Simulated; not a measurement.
**ZnSb3: a trial structure relaxed**

Where does ZnSb3 go from the start given, ReO3 type (Pm-3m, No. 221)?

Method: DFT PBE, scalar-relativistic, plane waves, PAW.

## Step 1: The system as given

It takes space group Pm-3m (No. 221, cubic). The conventional cell has a = 4.978 Å, b = 4.978 Å, c = 4.978 Å, α = 90.00°, β = 90.00°, γ = 90.00°. Zn (site symmetry m-3m) is surrounded by 6 Sb at 2.49 Å. Sb (site symmetry 4/mmm) has 2 Zn at 2.49 Å as nearest neighbours.

Coordinates:

```
CELL_PARAMETERS angstrom
4.97830 0.00000 0.00000
0.00000 4.97830 0.00000
0.00000 0.00000 4.97830
ATOMIC_POSITIONS crystal
Zn 0.00000 0.00000 0.00000
Sb 0.50000 0.00000 0.00000
Sb 0.00000 0.50000 0.00000
Sb 0.00000 0.00000 0.50000
```

This is candidate A: ReO3 type (Pm-3m, No. 221).

## Step 2: A first look at the start (candidate A)

Input file input.yaml:

```yaml
crystal:
  lattice:
    - [4.9783021966, 0.0, 0.0]
    - [0.0, 4.9783021966, 0.0]
    - [0.0, 0.0, 4.9783021966]
  atoms:
    - { symbol: Zn, position: [0.0, 0.0, 0.0] }
    - { symbol: Sb, position: [0.5, 0.0, 0.0] }
    - { symbol: Sb, position: [0.0, 0.5, 0.0] }
    - { symbol: Sb, position: [0.0, 0.0, 0.5] }
basis:
  ecutwfc: 420
kpoints:
  mp_grid: { grid: [4, 4, 4] }
hamiltonian:
  xc: pbe
scf:
  occupations: { method: gaussian, width: 0.1 }
  lower_state_search: "off"
output:
  forces: true
  stress: true
  eigenvalues: true
```

Started as:

```bash
dft run input.yaml --threads 1 --pin off --max-ram 2560MiB --backend cpu --events-out ev --progress --plain --runs-dir out
```

Standard output (excerpt; [...] marks lines left out):

```text
Warning: RAYON_NUM_THREADS=1 ignored (pool sized by the plan → 1); use --threads N
[...]
Pseudopotentials: kind: paw
Pseudopotential: Zn, paw, valence charge 12, recommended cutoff 420 eV (normal), Zn.paw
Pseudopotential: Sb, paw, valence charge 15, recommended cutoff 420 eV (normal), Sb.paw
Functional definition: PBE
[...]
Crystal: 4 atoms, lattice volume = 123.380 Å³
Basis set: ecut = 420 eV, 2469 PW (Γ), exchange–correlation on 72×72×72 points (8 copies of the dense FFT grid, shifted against one another)
Bands: 35, of which v1, the nominal top of the filled ones, is band 29 counted from 1 (28 counted from 0)
Symmetry: 48 space group operations
Space group: Pm-3m (ITA 221), of the structure as read, at distance tolerance 5.0e-5 Å
[...]
SCF converged after 8 iterations
Free energy (F): -22768.858081 eV
[...]
E sigma→0 (E₀):  -22768.841655 eV
Entropy (-TS):   -0.032851 eV (-8.213 meV/atom)
Fermi energy:    7.825999 eV
[...]
--- Forces (eV/Å), atoms counted from 1 ---
  atom   1  Zn     0.00000000     0.00000000    -0.00000000
  atom   2  Sb     0.00000000    -0.00000000    -0.00000000
  atom   3  Sb     0.00000000     0.00000000     0.00000000
  atom   4  Sb     0.00000000    -0.00000000     0.00000000
[...]
--- Stress (GPa, compression-positive) ---
       10.623191       0.000000       0.000000
        0.000000      10.623191       0.000000
        0.000000       0.000000      10.623191
  P = ⅓ Tr σ = 10.6232 GPa (106.232 kbar)
--- Band table (eV; the first three rows and the last of 10) ---
[...]
```

Wall time 1.6 s (1 thread of Intel Xeon 6975P-C (Granite Rapids), shared host); peak memory 0.42 GiB.

The probe gives pressure 10.6 GPa, largest force 0.00 eV/Å, gap on this mesh none (metal). With stress or forces this large, a rough relaxation on a coarse mesh goes ahead of the careful one.

## Step 3: Rough relaxation on the coarse mesh (candidate A)

Changes to input.yaml since step 2:

```diff
@@ -23 +23,6 @@
   eigenvalues: true
+relax:
+  adjacent_minimum: "off"
+  f_tol: 0.04
+  max_steps: 70
+  cell: { stress_tol: 0.4 }
```

Started as:

```bash
dft run input.yaml --threads 1 --pin off --max-ram 2560MiB --backend cpu --events-out ev --progress --plain --runs-dir out
```

Standard output:

```text
Warning: RAYON_NUM_THREADS=1 ignored (pool sized by the plan → 1); use --threads N
Engine: dft, x86_64-unknown-linux-gnu
[... 4 set-up lines as earlier in the session ...]
  parameter kappa = 0.804
  parameter beta = 0.06672455060314922
  exchange = pbe_x(kappa = kappa, mu = beta*pi^2/3)
  correlation = pbe_c(beta = beta)
Crystal: 4 atoms, lattice volume = 123.380 Å³
Basis set: ecut = 420 eV, 2469 PW (Γ), exchange–correlation on 72×72×72 points (8 copies of the dense FFT grid, shifted against one another)
Bands: 35, of which v1, the nominal top of the filled ones, is band 29 counted from 1 (28 counted from 0)
[... 2 set-up lines as earlier in the session ...]
k-points: 10 of 64
Non-local potential: Zn, projectors of the file, l = 0: 2, l = 1: 2, l = 2: 3, l = 3: 1
Non-local potential: Sb, projectors of the file, l = 0: 2, l = 1: 2, l = 2: 2, l = 3: 2
PAW form: soft (Blöchl's): semilocal exchange-correlation on the pseudo side does not see the compensation charge
PAW one-centre angular grid: Zn, 590 points (default); XC on 64 Gauss nodes
PAW one-centre angular grid: Sb, 590 points (default); XC on 64 Gauss nodes
Initial density: superposition of atomic densities (neutral atoms: chi_scale 0, normalization atom), corrected by the library's trained network
Initial wavefunctions: pseudopotential atomic-orbital guess
Functional: x = pbe(κ = 0.804, μ = 0.2195149727645171), c = pbe(β = 0.06672455060314922)
SCF iter   1: F=—  HF=-22768.868777 eV  |F-HF|=—  |Δ(HF+E_count)|=         —  Δρ=3.18e-3  dr2=3.07e-2  ethr=1.77e-3  ⟨swp⟩=7.8  Hψ=1657  notcnv=0
preconditioner: auto → LDOS  [metal: Δε(μ)=0.066 eV  Ē_g=9.353 eV  σ=0.100 eV  W_gap=0.34  n_scr=26 (ndim 8)  ℏωp=17.4 eV  f_vac=0.113  D(μ)=6.38/eV (n_scr^D=56)  β→1.0]
SCF iter   2: F=—  HF=-22768.859218 eV  |F-HF|=—  |Δ(HF+E_count)|=   9.56e-3  Δρ=1.84e-3  dr2=4.19e-3  ethr=5.38e-5  ⟨swp⟩=2.5  Hψ=675  notcnv=0  defer=7
SCF iter   3: F=—  HF=-22768.860160 eV  |F-HF|=—  |Δ(HF+E_count)|=   9.43e-4  Δρ=2.31e-3  dr2=4.49e-3  ethr=7.35e-6  ⟨swp⟩=2.0  Hψ=629  notcnv=0  defer=7
SCF iter   4: F=—  HF=-22768.858209 eV  |F-HF|=—  |Δ(HF+E_count)|=   1.95e-3  Δρ=7.74e-4  dr2=3.87e-4  ethr=7.35e-6  ⟨swp⟩=2.0  Hψ=469  notcnv=0  defer=7
SCF iter   5: F=—  HF=-22768.858063 eV  |F-HF|=—  |Δ(HF+E_count)|=   1.46e-4  Δρ=1.21e-4  dr2=1.67e-5  ethr=6.79e-7  ⟨swp⟩=2.5  Hψ=657  notcnv=0  defer=8
SCF iter   6: F=—  HF=-22768.858079 eV  |F-HF|=—  |Δ(HF+E_count)|=   1.60e-5  Δρ=3.12e-5  dr2=1.42e-6  ethr=2.92e-8  ⟨swp⟩=2.0  Hψ=470  notcnv=0  defer=8
SCF iter   7: F=—  HF=-22768.858081 eV  |F-HF|=—  |Δ(HF+E_count)|=   1.51e-6  Δρ=8.76e-6  dr2=1.33e-7  ethr=2.49e-9  ⟨swp⟩=2.0  Hψ=471  notcnv=0  defer=8
SCF iter   8: F=-22768.858081 eV  HF=-22768.858081 eV  |F-HF|=2.17e-9  |Δ(HF+E_count)|=   2.57e-8  Δρ=2.12e-6  dr2=4.29e-9  ethr=1.75e-10  ⟨swp⟩=9.8  Hψ=1557  notcnv=0
SCF 1 converged in 8 iterations: F = -22768.858081 eV  dr2 = 4.29e-9
relax step   1: F+E_penalty+E_count = -22768.85808081 eV  Δ(F+E_penalty+E_count) = +0.000e0 eV  max|allowed force component| = 8.756e-29 eV/Å  Δτ_max = 0.0000 Å  P = +10.623 GPa  Ω = 123.380 Å³  (8 SCF iters, dr2 threshold 1.00e-7 eV, accepted)
Crystal: 4 atoms, lattice volume = 142.318 Å³
Basis set: ecut = 420 eV, 2801 PW (Γ), exchange–correlation on 72×72×72 points (8 copies of the dense FFT grid, shifted against one another)
Initial density: handed on by an earlier stage of this run
Initial wavefunctions: those handed on with the density
iter 1 solved again at ethr=5.27e-5 eV; its pass at ethr=3.10e-3 eV (dr2=3.00e-2 eV) is discarded
SCF iter   1: F=—  HF=-22769.573611 eV  |F-HF|=—  |Δ(HF+E_count)|=         —  Δρ=4.16e-3  dr2=2.95e-2  ethr=5.27e-5  ⟨swp⟩=1.4  Hψ=2215  notcnv=0
preconditioner: auto → LDOS  [metal: Δε(μ)=0.068 eV  Ē_g=8.665 eV  σ=0.100 eV  W_gap=0.35  n_scr=26 (ndim 8)  ℏωp=16.2 eV  f_vac=0.151  D(μ)=5.24/eV (n_scr^D=32)  β→1.0]
SCF iter   2: F=—  HF=-22769.571135 eV  |F-HF|=—  |Δ(HF+E_count)|=   2.48e-3  Δρ=4.85e-3  dr2=1.82e-2  ethr=5.18e-5  ⟨swp⟩=2.4  Hψ=537  notcnv=0
SCF iter   3: F=—  HF=-22769.565935 eV  |F-HF|=—  |Δ(HF+E_count)|=   5.20e-3  Δρ=1.74e-3  dr2=2.89e-3  ethr=3.18e-5  ⟨swp⟩=2.3  Hψ=578  notcnv=0  defer=3
SCF iter   4: F=—  HF=-22769.564758 eV  |F-HF|=—  |Δ(HF+E_count)|=   1.18e-3  Δρ=2.85e-4  dr2=2.27e-4  ethr=5.07e-6  ⟨swp⟩=2.0  Hψ=423  notcnv=0  defer=3
SCF iter   5: F=—  HF=-22769.564728 eV  |F-HF|=—  |Δ(HF+E_count)|=   3.02e-5  Δρ=6.87e-5  dr2=9.12e-6  ethr=3.99e-7  ⟨swp⟩=2.0  Hψ=472  notcnv=0  defer=3
SCF iter   6: F=—  HF=-22769.564731 eV  |F-HF|=—  |Δ(HF+E_count)|=   3.19e-6  Δρ=3.63e-5  dr2=1.43e-6  ethr=1.60e-8  ⟨swp⟩=2.7  Hψ=617  notcnv=0  defer=3
SCF iter   7: F=-22769.564731 eV  HF=-22769.564732 eV  |F-HF|=1.22e-7  |Δ(HF+E_count)|=   2.16e-7  Δρ=8.99e-6  dr2=7.74e-8  ethr=7.02e-10  ⟨swp⟩=9.7  Hψ=1713  notcnv=0
SCF 2 converged in 7 iterations: F = -22769.564731 eV  dr2 = 7.74e-8
relax step   2: F+E_penalty+E_count = -22769.56473139 eV  Δ(F+E_penalty+E_count) = -7.067e-1 eV  max|allowed force component| = 2.384e-29 eV/Å  Δτ_max = 0.0000 Å  P = +2.356 GPa  Ω = 142.318 Å³  energy of the carried Pulay correction = -5.908e-3 eV  (7 SCF iters, dr2 threshold 4.00e-7 eV, accepted)
Crystal: 4 atoms, lattice volume = 148.818 Å³
Basis set: ecut = 420 eV, 2945 PW (Γ), exchange–correlation on 72×72×72 points (8 copies of the dense FFT grid, shifted against one another)
iter 1 solved again at ethr=3.91e-6 eV; its pass at ethr=3.10e-3 eV (dr2=2.23e-3 eV) is discarded
SCF iter   1: F=—  HF=-22769.621371 eV  |F-HF|=—  |Δ(HF+E_count)|=         —  Δρ=1.22e-3  dr2=2.54e-3  ethr=3.91e-6  ⟨swp⟩=3.2  Hψ=2129  notcnv=0
preconditioner: auto → LDOS  [metal: Δε(μ)=0.066 eV  Ē_g=8.459 eV  σ=0.100 eV  W_gap=0.33  n_scr=26 (ndim 8)  ℏωp=15.8 eV  f_vac=0.153  D(μ)=4.40/eV (n_scr^D=26)  β→1.0]
SCF iter   2: F=—  HF=-22769.621020 eV  |F-HF|=—  |Δ(HF+E_count)|=   3.51e-4  Δρ=1.24e-3  dr2=1.18e-3  ethr=3.91e-6  ⟨swp⟩=2.7  Hψ=500  notcnv=0
SCF iter   3: F=—  HF=-22769.620675 eV  |F-HF|=—  |Δ(HF+E_count)|=   3.44e-4  Δρ=5.22e-4  dr2=2.55e-4  ethr=2.06e-6  ⟨swp⟩=3.0  Hψ=519  notcnv=0
SCF iter   4: F=—  HF=-22769.620530 eV  |F-HF|=—  |Δ(HF+E_count)|=   1.45e-4  Δρ=1.18e-4  dr2=2.02e-5  ethr=4.47e-7  ⟨swp⟩=2.0  Hψ=433  notcnv=0
SCF iter   5: F=-22769.620527 eV  HF=-22769.620527 eV  |F-HF|=1.73e-7  |Δ(HF+E_count)|=   2.96e-6  Δρ=1.42e-5  dr2=3.96e-7  ethr=7.02e-10  ⟨swp⟩=5.8  Hψ=1886  notcnv=0
SCF 3 converged in 5 iterations: F = -22769.620527 eV  dr2 = 3.96e-7
relax step   3: F+E_penalty+E_count = -22769.62052715 eV  Δ(F+E_penalty+E_count) = -5.580e-2 eV  max|allowed force component| = 7.494e-30 eV/Å  Δτ_max = 0.0000 Å  P = +0.549 GPa  Ω = 148.818 Å³  energy of the carried Pulay correction = -7.748e-3 eV  (5 SCF iters, dr2 threshold 4.00e-7 eV, accepted)
Crystal: 4 atoms, lattice volume = 151.173 Å³
iter 1 solved again at ethr=7.34e-7 eV; its pass at ethr=3.10e-3 eV (dr2=4.19e-4 eV) is discarded
SCF iter   1: F=—  HF=-22769.623857 eV  |F-HF|=—  |Δ(HF+E_count)|=         —  Δρ=4.15e-4  dr2=3.08e-4  ethr=7.34e-7  ⟨swp⟩=2.1  Hψ=2016  notcnv=0
preconditioner: auto → LDOS  [metal: Δε(μ)=0.065 eV  Ē_g=8.394 eV  σ=0.100 eV  W_gap=0.32  n_scr=26 (ndim 8)  ℏωp=15.7 eV  f_vac=0.155  D(μ)=4.20/eV (n_scr^D=26)  β→1.0]
SCF iter   2: F=—  HF=-22769.623764 eV  |F-HF|=—  |Δ(HF+E_count)|=   9.30e-5  Δρ=3.80e-4  dr2=1.11e-4  ethr=5.40e-7  ⟨swp⟩=2.0  Hψ=483  notcnv=0
SCF iter   3: F=—  HF=-22769.623737 eV  |F-HF|=—  |Δ(HF+E_count)|=   2.69e-5  Δρ=1.90e-4  dr2=3.41e-5  ethr=1.95e-7  ⟨swp⟩=3.0  Hψ=529  notcnv=0
SCF iter   4: F=—  HF=-22769.623722 eV  |F-HF|=—  |Δ(HF+E_count)|=   1.44e-5  Δρ=5.10e-5  dr2=3.22e-6  ethr=5.97e-8  ⟨swp⟩=2.0  Hψ=430  notcnv=0
SCF iter   5: F=-22769.623722 eV  HF=-22769.623722 eV  |F-HF|=2.10e-8  |Δ(HF+E_count)|=   6.23e-7  Δρ=4.74e-6  dr2=5.76e-8  ethr=7.02e-10  ⟨swp⟩=4.9  Hψ=1705  notcnv=0
SCF 4 converged in 5 iterations: F = -22769.623722 eV  dr2 = 5.76e-8
relax step   4: F+E_penalty+E_count = -22769.62372188 eV  Δ(F+E_penalty+E_count) = -3.195e-3 eV  max|allowed force component| = 7.889e-30 eV/Å  Δτ_max = 0.0000 Å  P = -0.019 GPa  Ω = 151.173 Å³  energy of the carried Pulay correction = -8.393e-3 eV  (5 SCF iters, dr2 threshold 4.00e-7 eV, accepted)
Initial wavefunctions: pseudopotential atomic-orbital guess (no wavefunctions were taken with the density)
iter 1 solved again at ethr=8.00e-7 eV; its pass at ethr=3.10e-3 eV (dr2=4.56e-4 eV) is discarded
SCF iter   1: F=—  HF=-22769.619649 eV  |F-HF|=—  |Δ(HF+E_count)|=         —  Δρ=7.49e-4  dr2=2.98e-5  ethr=8.00e-7  ⟨swp⟩=3.0  Hψ=2357  notcnv=0
preconditioner: auto → LDOS  [metal: Δε(μ)=0.065 eV  Ē_g=8.392 eV  σ=0.100 eV  W_gap=0.32  n_scr=26 (ndim 8)  ℏωp=15.7 eV  f_vac=0.155  D(μ)=4.19/eV (n_scr^D=26)  β→1.0]
SCF iter   2: F=—  HF=-22769.632343 eV  |F-HF|=—  |Δ(HF+E_count)|=   1.27e-2  Δρ=7.55e-5  dr2=5.90e-6  ethr=5.22e-8  ⟨swp⟩=2.8  Hψ=499  notcnv=0
SCF iter   3: F=—  HF=-22769.632346 eV  |F-HF|=—  |Δ(HF+E_count)|=   2.61e-6  Δρ=9.84e-5  dr2=8.23e-6  ethr=1.03e-8  ⟨swp⟩=2.0  Hψ=486  notcnv=0
SCF iter   4: F=—  HF=-22769.632344 eV  |F-HF|=—  |Δ(HF+E_count)|=   1.69e-6  Δρ=3.83e-5  dr2=1.26e-6  ethr=1.03e-8  ⟨swp⟩=2.0  Hψ=444  notcnv=0
SCF iter   5: F=—  HF=-22769.632344 eV  |F-HF|=—  |Δ(HF+E_count)|=   3.07e-7  Δρ=8.91e-6  dr2=8.14e-8  ethr=2.22e-9  ⟨swp⟩=2.0  Hψ=440  notcnv=0
SCF iter   6: F=-22769.632343 eV  HF=-22769.632343 eV  |F-HF|=1.56e-10  |Δ(HF+E_count)|=   2.11e-8  Δρ=8.52e-7  dr2=1.20e-9  ethr=4.49e-12  ⟨swp⟩=5.2  Hψ=1719  notcnv=0
SCF 5 converged in 6 iterations: F = -22769.632343 eV  dr2 = 1.20e-9
relax step   5: F+E_penalty+E_count = -22769.63234348 eV  Δ(F+E_penalty+E_count) = -8.622e-3 eV  max|allowed force component| = 1.315e-29 eV/Å  Δτ_max = 0.0000 Å  P = +0.026 GPa  Ω = 151.173 Å³  stress off target by 2.60e-2 GPa  SCF on the basis re-selected at this cell (its energy is not comparable with the rows above)  (6 SCF iters)
basis re-selected at this cell: Δ(F+E_penalty+E_count) = -8.622e-3 eV, ΔP = +0.045 GPa vs the last step (what re-selecting the basis moved, of the pressure what is left beyond the Pulay correction that the steps carried, after the strain that the cell walked since its last selection, with what the two solves' SCF thresholds leave and, on support functions, any second-order correction that the steps lacked; it is no measure of the basis error at this ecutwfc). This SCF's stress stands 2.60e-2 GPa from its target on what of the cell is left free (relax.cell.stress_tol is 4.00e-1 GPa) and its largest allowed force component is 1.31e-29 eV/Å (relax.f_tol is 4.00e-2 eV/Å): within both
SCF converged after 6 iterations
Free energy (F): -22769.632343 eV
Harris-Foulkes:  -22769.632343 eV  (|F-HF|=1.56e-10)
Internal energy: -22769.611376 eV  (E = F + TS)
E sigma→0 (E₀):  -22769.621860 eV
Entropy (-TS):   -0.020967 eV (-5.242 meV/atom)
Fermi energy:    5.464675 eV
--- Per-component energies (eV) ---
  E_band       = -711.629752
  E_kinetic    = 746.723478
  E_local      = -8592.946882  (includes V_loc(G=0)·N_el)
  E_nonlocal   = 1694.271577
  E_hartree    = 3822.532059
  E_xc         = -549.749728
  E_vxc        = -336.619878  (∫ρ·V_xc dr)
  E_paw        = -15546.906589  (= ΣΔE_a)
  E_vpaw       = -1868.123955  (= ΣTr[D̂ρ^β])
  E_aug_tail   = -0.000364  (compensation charges beyond the density's cutoff)
  E_ewald      = -4343.534927
  E_smearing   = -0.020967  (= −TS)
  E_closure    = 0.000000  (closes the sum)
  Σ components = -22769.632343   (vs F -22769.632343, Δ=0.00e0)
--- Forces (eV/Å), atoms counted from 1 ---
  atom   1  Zn     0.00000000    -0.00000000    -0.00000000
  atom   2  Sb     0.00000000    -0.00000000     0.00000000
  atom   3  Sb    -0.00000000    -0.00000000     0.00000000
  atom   4  Sb     0.00000000     0.00000000     0.00000000
  max |Σ_I F_I| component: 3.16e-29 eV/Å
--- Stress (GPa, compression-positive) ---
        0.026021      -0.000000      -0.000000
       -0.000000       0.026021       0.000000
       -0.000000       0.000000       0.026021
  P = ⅓ Tr σ = 0.0260 GPa (0.260 kbar)
--- Band table (eV; the first three rows and the last of 10) ---
  k-point 0: bands = ["-23.5742", "-23.5531", "-23.5531", "-23.5401", "-23.5401", "-23.5401", "-23.5130", "-23.5130", "-23.5091", "-23.5091", "-23.5091", "-23.5073", "-23.5073", "-23.5073", "-23.4975", "-5.4670", "-3.3146", "-3.3146", "-2.0692", "-2.0692", "-2.0692", "-1.0471", "-1.0471", "1.7720", "1.7720", "1.7720", "4.8547", "5.9972", "5.9972", "5.9972", "6.7318", "6.7318", "6.7318", "10.2038", "10.9215"]
  k-point 1: bands = ["-23.5712", "-23.5549", "-23.5531", "-23.5399", "-23.5353", "-23.5353", "-23.5130", "-23.5121", "-23.5121", "-23.5110", "-23.5093", "-23.5090", "-23.5090", "-23.5073", "-23.4994", "-5.2411", "-3.4101", "-3.3032", "-2.0826", "-2.0826", "-2.0691", "-1.7866", "-1.0317", "1.9695", "1.9695", "2.3379", "5.0676", "5.5295", "5.5295", "5.5841", "6.5132", "6.5132", "6.8273", "10.8952", "11.1068"]
  k-point 2: bands = ["-23.5671", "-23.5577", "-23.5530", "-23.5396", "-23.5239", "-23.5239", "-23.5234", "-23.5234", "-23.5129", "-23.5094", "-23.5090", "-23.5090", "-23.5078", "-23.5072", "-23.5025", "-4.9074", "-3.6467", "-3.2917", "-2.3140", "-2.0957", "-2.0957", "-2.0690", "-1.0157", "2.2162", "2.2162", "2.8148", "4.5717", "4.9582", "4.9582", "5.2485", "6.4956", "6.4956", "9.2037", "9.7632", "11.2303"]
  k-point 9: bands = ["-23.5596", "-23.5596", "-23.5596", "-23.5262", "-23.5262", "-23.5262", "-23.5247", "-23.5247", "-23.5247", "-23.5149", "-23.5068", "-23.5068", "-23.5017", "-23.5017", "-23.5017", "-3.4334", "-3.4334", "-3.4334", "-2.3450", "-2.3450", "-2.1300", "-2.1300", "-2.1300", "-1.5501", "3.0238", "3.0238", "3.0238", "7.4184", "7.4184", "7.9996", "7.9996", "7.9996", "8.6259", "10.1035", "10.1035"]
--- Relaxed structure (4 steps of the walk, 4 accepted, 1 SCFs on fresh bases) ---
  F+E_penalty+E_count = -22769.63234348 eV   max|allowed force component| = 1.315e-29 eV/Å   (the final SCF, on the basis selected at the relaxed cell)
  cell:  # Å, volume = 151.1732 Å³
    - [5.327109227997377, 2.543832468211474e-33, -1.861732279574328e-33]
    - [1.5166698312049482e-33, 5.327109227997377, 0.0]
    - [-8.345696425678021e-34, 0.0, 5.327109227997377]
  atoms:
    - { symbol: Zn, position: [1.8956375798045398e-33, -4.7713326838624965e-34, 1.0961169679144263e-34] }
    - { symbol: Sb, position: [0.5, 6.5767018074876745e-34, -7.09252155709693e-35] }
    - { symbol: Sb, position: [-8.382070931106337e-34, 0.5, -4.513422809063818e-35] }
    - { symbol: Sb, position: [-1.19928091783527e-33, -1.1605944366158994e-34, 0.5] }
```

Run time: 9 s. Hardware: 1 thread of Intel Xeon 6975P-C (Granite Rapids), shared host; peak memory 0.45 GiB.

Relaxation path:

| step | energy from step 1 (eV/cell) | largest force component (eV/Å) | pressure (GPa) | volume (Å³) |
| --- | --- | --- | --- | --- |
| 1 | 0.0000 | 0.0000 | 10.62 | 123.38 |
| 2 | -0.7067 | 0.0000 | 2.36 | 142.32 |
| 3 | -0.7624 | 0.0000 | 0.55 | 148.82 |
| 4 | -0.7656 | 0.0000 | -0.02 | 151.17 |
| 5 | -0.7743 | 0.0000 | 0.03 | 151.17 |

Step 1 is the start. Step 5 repeats the geometry before it on a plane-wave basis chosen anew for that cell, so its energy need not be comparable with the rows above.

|  | before | after | change |
| --- | --- | --- | --- |
| a (Å) | 4.978 | 5.327 | +7.0 % |
| b (Å) | 4.978 | 5.327 | +7.0 % |
| c (Å) | 4.978 | 5.327 | +7.0 % |
| volume (Å³/atom) | 30.84 | 37.79 | +22.5 % |
| shortest distance (Å) | 2.489 | 2.664 | +7.0 % |
| space group (0.01 Å) | Pm-3m | Pm-3m | same |

Forces and stress were held to the start's 48 operations: a distortion of lower symmetry was not tested.

(Part 1 of 3 ends here.)
